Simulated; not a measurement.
# Ni: what the functional changes, part 2 of 2

Aim: hold the geometry of Ni and change the functional (LDA, PBEsol, r²SCAN), with LAPW and PAW, to see how pressure and electronic structure move. Some runs scale the volume too.

Several functionals; a database cell (COD). The steps go on from the part before.

### Step 10. r²SCAN, LAPW

Contents of input.yaml:

```yaml
crystal:
  lattice:
    - [0.0, 1.76795, 1.76795]
    - [1.76795, 0.0, 1.76795]
    - [1.76795, 1.76795, 0.0]
  atoms:
    - { symbol: Ni, position: [0.0, 0.0, 0.0], spin: 1.5 }
magnetization:
  spin_polarized: true
kpoints:
  mp_grid: { grid: [18, 18, 18] }
  band_path:
    path:
      - [0.0, 0.0, 0.0]
      - [0.5, 0.0, 0.5]
      - [0.625, 0.25, 0.625]
      - [0.375, 0.375, 0.75]
      - [0.0, 0.0, 0.0]
      - [0.5, 0.5, 0.5]
      - [0.5, 0.25, 0.75]
      - [0.5, 0.0, 0.5]
    npoints: 5
scf:
  occupations: { method: fermi_dirac, width: 0.05 }
hamiltonian:
  xc: r2scan
  pseudopotentials: { kind: all_electron, lapw: { basis_error: 0.00025 } }
output:
  forces: true
  stress: true
  eigenvalues: true
```

The program printed (excerpt; [...] marks lines left out):

```text
LAPW: plane waves up to 9.652 Å⁻¹, error target 2.5e-4 eV per atom; small_component_spin mean_spin; Ni in spheres of 1.250 Å, 18 of its electrons in bands, Dirac shells []
[...]
Pseudopotentials: kind: all_electron
Pseudopotential: Ni, LAPW, valence charge 18, Koelling and Harmon's equation, gaussian nucleus
Functional definition: r2SCAN
[...]
Crystal: 1 atoms, lattice volume = 11.052 Å³
Basis set: ecut = 354.92251056231305 eV, 169 PW (Γ), exchange–correlation at level 3
Bands: 14, of which v1, the nominal top of the filled ones, is band 9 counted from 1 (8 counted from 0)
Symmetry: 48 space group operations
Space group: Fm-3m (ITA 225), of the structure as read, at distance tolerance 2.2e-5 Å
Magnetic group: BNS 225.116 (UNI 1618), of the structure as read, at distance tolerance 2.2e-5 Å
k-points: 195 of 5832
[...]
Starting moments: Σ|m| = 1.5 μB on 1 of 1 site
[...]
SCF converged after 13 iterations
Magnetization: 0.7756 μB (9.3878 up, 8.6122 down)
Absolute magnetization: 0.9587 μB (∫|ρ↑−ρ↓|)
Spin contamination: 0.0249 ħ² per cell (⟨S²⟩ above its minimum at these occupations)
Per-site moments (μB) at R_I (Å): [(0.8192906069138814, 1.2501294151703706)]
Free energy (F): -41389.676370 eV
[...]
E sigma→0 (E₀):  -41389.671709 eV
Entropy (-TS):   -0.009322 eV (-9.322 meV/atom)
Fermi energy:    17.913979 eV
[...]
--- Forces (eV/Å), atoms counted from 1 ---
  atom   1  Ni    -0.00000000     0.00000000     0.00000000
[...]
--- Stress (GPa, compression-positive) ---
       -9.384913      -0.000000      -0.000000
       -0.000000      -9.384913      -0.000000
       -0.000000      -0.000000      -9.384913
  P = ⅓ Tr σ = -9.3849 GPa (-93.849 kbar)
--- Band table (eV; the first three rows and the last of 390) ---
  k-point 0 ↑: bands = ["-89.9363", "-48.7061", "-48.7061", "-48.7061", "8.4738", "14.8788", "14.8788", "14.8788", "16.2001", "16.2001", "42.0307", "46.0902", "46.0902", "46.0902"]
[...]
```

It took 28 s on 1 thread, shared host.

This run gives: pressure -9.38 GPa; no gap; spin moments Ni 0.82 μB.

### Step 11. r²SCAN, PAW

Edit input.yaml of step 10 so:

```diff
@@ -26,3 +26,3 @@
   xc: r2scan
-  pseudopotentials: { kind: all_electron, lapw: { basis_error: 0.00025 } }
+  pseudopotentials: { kind: paw }
 output:
@@ -31 +31,2 @@
   eigenvalues: true
+  efg: { contact_densities: true }
```

The program printed (excerpt; [...] marks lines left out):

```text
[...]
[... 1 set-up line as earlier in the session ...]
Pseudopotential: Ni, paw, valence charge 18, recommended cutoff 500 eV (meta_gga)
[... 1 set-up line as earlier in the session ...]
[...]
Crystal: 1 atoms, lattice volume = 11.052 Å³
Basis set: ecut = 500 eV, 283 PW (Γ), exchange–correlation on 80×80×80 points (64 copies of the dense FFT grid, shifted against one another)
Bands: 14, of which v1, the nominal top of the filled ones, is band 9 counted from 1 (8 counted from 0)
[... 2 set-up lines as earlier in the session ...]
Magnetic group: BNS 225.116 (UNI 1618), of the structure as read, at distance tolerance 2.2e-5 Å
k-points: 195 of 5832
[...]
Starting moments: Σ|m| = 1.5 μB on 1 of 1 site
[...]
Free energy (F): -5845.279043 eV
[...]
E sigma→0 (E₀):  -5845.274285 eV
Entropy (-TS):   -0.009517 eV (-9.517 meV/atom)
Fermi energy:    17.774968 eV
[...]
--- Forces (eV/Å), atoms counted from 1 ---
  atom   1  Ni    -0.00000000     0.00000000    -0.00000000
[...]
--- Stress (GPa, compression-positive) ---
       -9.428279       0.000000      -0.000000
       -0.000000      -9.428279      -0.000000
        0.000000      -0.000000      -9.428279
  P = ⅓ Tr σ = -9.4283 GPa (-94.283 kbar)
--- PAW observables at the nuclei: V_zz in 10²¹ V/m², potentials from the cell's mean, atoms counted from 1 ---
  atom   1  Ni V_zz =    +0.000000   η = 0.0000   by run symmetry: forbidden
            electrostatic potential = -3575.746630 V   contact ρ = 130283.097260 e/Å³   contact ρ_s (e/Å³): all electrons -1.519099, valence +1.015589
--- Band table (eV; the first three rows and the last of 390) ---
  k-point 0 ↑: bands = ["-90.0352", "-48.8155", "-48.8155", "-48.8155", "8.3435", "14.7668", "14.7668", "14.7668", "16.0601", "16.0601", "41.9034", "45.9578", "45.9578", "45.9578"]
[...]
```

It took 6.8 s on 1 thread, shared host.

This run gives: pressure -9.43 GPa; no gap; spin moments Ni 0.84 μB.

### Step 12. r²SCAN, LAPW, volume × 1.04

Contents of input.yaml:

```yaml
crystal:
  lattice:
    - [0.0, 1.791215168, 1.791215168]
    - [1.791215168, 0.0, 1.791215168]
    - [1.791215168, 1.791215168, 0.0]
  atoms:
    - { symbol: Ni, position: [0.0, 0.0, 0.0], spin: 1.5 }
magnetization:
  spin_polarized: true
kpoints:
  mp_grid: { grid: [18, 18, 18] }
scf:
  occupations: { method: fermi_dirac, width: 0.05 }
hamiltonian:
  xc: r2scan
  pseudopotentials: { kind: all_electron, lapw: { basis_error: 0.00025 } }
output:
  forces: true
  stress: true
  eigenvalues: true
```

The program printed (excerpt; [...] marks lines left out):

```text
LAPW: plane waves up to 9.507 Å⁻¹, error target 2.5e-4 eV per atom; small_component_spin mean_spin; Ni in spheres of 1.267 Å, 18 of its electrons in bands, Dirac shells []
[...]
[... 3 set-up lines as earlier in the session ...]
[...]
Crystal: 1 atoms, lattice volume = 11.494 Å³
Basis set: ecut = 344.33146750799506 eV, 169 PW (Γ), exchange–correlation at level 3
Bands: 14, of which v1, the nominal top of the filled ones, is band 9 counted from 1 (8 counted from 0)
[... 2 set-up lines as earlier in the session ...]
Magnetic group: BNS 225.116 (UNI 1618), of the structure as read, at distance tolerance 2.3e-5 Å
k-points: 195 of 5832
[...]
Starting moments: Σ|m| = 1.5 μB on 1 of 1 site
[...]
SCF converged after 13 iterations
Magnetization: 0.7852 μB (9.3926 up, 8.6074 down)
Absolute magnetization: 0.9779 μB (∫|ρ↑−ρ↓|)
Spin contamination: 0.0273 ħ² per cell (⟨S²⟩ above its minimum at these occupations)
Per-site moments (μB) at R_I (Å): [(0.8304385434965607, 1.2665803729834817)]
Free energy (F): -41389.641751 eV
[...]
E sigma→0 (E₀):  -41389.636940 eV
Entropy (-TS):   -0.009623 eV (-9.623 meV/atom)
Fermi energy:    17.061940 eV
[...]
--- Forces (eV/Å), atoms counted from 1 ---
  atom   1  Ni     0.00000000    -0.00000000     0.00000000
[...]
--- Stress (GPa, compression-positive) ---
      -15.454180       0.000000      -0.000000
        0.000000     -15.454180       0.000000
       -0.000000       0.000000     -15.454180
  P = ⅓ Tr σ = -15.4542 GPa (-154.542 kbar)
--- Band table (eV; the first three rows and the last of 390) ---
  k-point 0 ↑: bands = ["-90.7469", "-49.5324", "-49.5324", "-49.5324", "7.8913", "14.0965", "14.0965", "14.0965", "15.3672", "15.3672", "40.8428", "44.5820", "44.5820", "44.5820"]
[...]
```

Wall time 26 s (1 thread, shared host).

In short: pressure -15.45 GPa; no gap; spin moments Ni 0.83 μB.

### Step 13. r²SCAN, PAW, volume × 1.04

Edit input.yaml of step 12 so:

```diff
@@ -15,3 +15,3 @@
   xc: r2scan
-  pseudopotentials: { kind: all_electron, lapw: { basis_error: 0.00025 } }
+  pseudopotentials: { kind: paw }
 output:
@@ -20 +20,2 @@
   eigenvalues: true
+  efg: { contact_densities: true }
```

The program printed (excerpt; [...] marks lines left out):

```text
[...]
[... 3 set-up lines as earlier in the session ...]
[...]
Crystal: 1 atoms, lattice volume = 11.494 Å³
Basis set: ecut = 500 eV, 283 PW (Γ), exchange–correlation on 80×80×80 points (64 copies of the dense FFT grid, shifted against one another)
Bands: 14, of which v1, the nominal top of the filled ones, is band 9 counted from 1 (8 counted from 0)
[... 2 set-up lines as earlier in the session ...]
Magnetic group: BNS 225.116 (UNI 1618), of the structure as read, at distance tolerance 2.3e-5 Å
k-points: 195 of 5832
[...]
Starting moments: Σ|m| = 1.5 μB on 1 of 1 site
[...]
Free energy (F): -5845.244276 eV
[...]
E sigma→0 (E₀):  -5845.239387 eV
Entropy (-TS):   -0.009779 eV (-9.779 meV/atom)
Fermi energy:    16.925628 eV
[...]
--- Forces (eV/Å), atoms counted from 1 ---
  atom   1  Ni     0.00000000     0.00000000    -0.00000000
[...]
--- Stress (GPa, compression-positive) ---
      -15.516705       0.000000       0.000000
       -0.000000     -15.516705       0.000000
        0.000000      -0.000000     -15.516705
  P = ⅓ Tr σ = -15.5167 GPa (-155.167 kbar)
--- PAW observables at the nuclei: V_zz in 10²¹ V/m², potentials from the cell's mean, atoms counted from 1 ---
  atom   1  Ni V_zz =    +0.000000   η = 0.0000   by run symmetry: forbidden
            electrostatic potential = -3574.906700 V   contact ρ = 130281.749725 e/Å³   contact ρ_s (e/Å³): all electrons -1.554720, valence +1.017972
--- Band table (eV; the first three rows and the last of 390) ---
  k-point 0 ↑: bands = ["-90.8426", "-49.6387", "-49.6387", "-49.6387", "7.7646", "13.9884", "13.9884", "13.9884", "15.2299", "15.2299", "40.7163", "44.4586", "44.4586", "44.4586"]
[...]
```

Run time: 6.3 s. Hardware: 1 thread, shared host.

This run gives: pressure -15.52 GPa; no gap; spin moments Ni 0.86 μB.

### Step 14. Comparison

| run | pressure (GPa) | moment Ni (μB) | SCF cycles, all passes |
| --- | --- | --- | --- |
| LDA, LAPW | -19.63 | 0.63 | 8 |
| LDA, PAW | -19.55 | 0.64 | 14 |
| LDA, LAPW, volume × 1.04 | -25.04 | 0.64 | 9 |
| LDA, PAW, volume × 1.04 | -24.97 | 0.65 | 11 |
| PBEsol, LAPW | -12.46 | 0.65 | 10 |
| PBEsol, PAW | -12.46 | 0.66 | 12 |
| PBEsol, LAPW, volume × 0.96 | -4.82 | 0.64 | 10 |
| PBEsol, PAW, volume × 0.96 | -4.81 | 0.65 | 12 |
| r²SCAN, LAPW | -9.38 | 0.82 | 13 |
| r²SCAN, PAW | -9.43 | 0.84 | 16 |
| r²SCAN, LAPW, volume × 1.04 | -15.45 | 0.83 | 13 |
| r²SCAN, PAW, volume × 1.04 | -15.52 | 0.86 | 15 |

### Step 15. What came out

The summary covers parts 1 to 2.

```
                             quantity       value
                 pressure, LDA (LAPW)  -19.63 GPa
              pressure, PBEsol (LAPW)  -12.46 GPa
              pressure, r²SCAN (LAPW)   -9.38 GPa
   pressure, LDA, LAPW, volume × 1.04  -25.04 GPa
pressure, PBEsol, LAPW, volume × 0.96   -4.82 GPa
pressure, r²SCAN, LAPW, volume × 1.04  -15.45 GPa
```

**Reading.** LAPW pressures run LDA (-19.6 GPa) < PBEsol (-12.5 GPa) < r²SCAN (-9.4 GPa); a lower pressure means a smaller equilibrium volume. Over the pairs set side by side here (LDA, LDA, PBEsol, PBEsol, r²SCAN, r²SCAN), PAW stays within 0.08 GPa of LAPW. Other magnetic orders may lie lower; this is the state that the run reached.
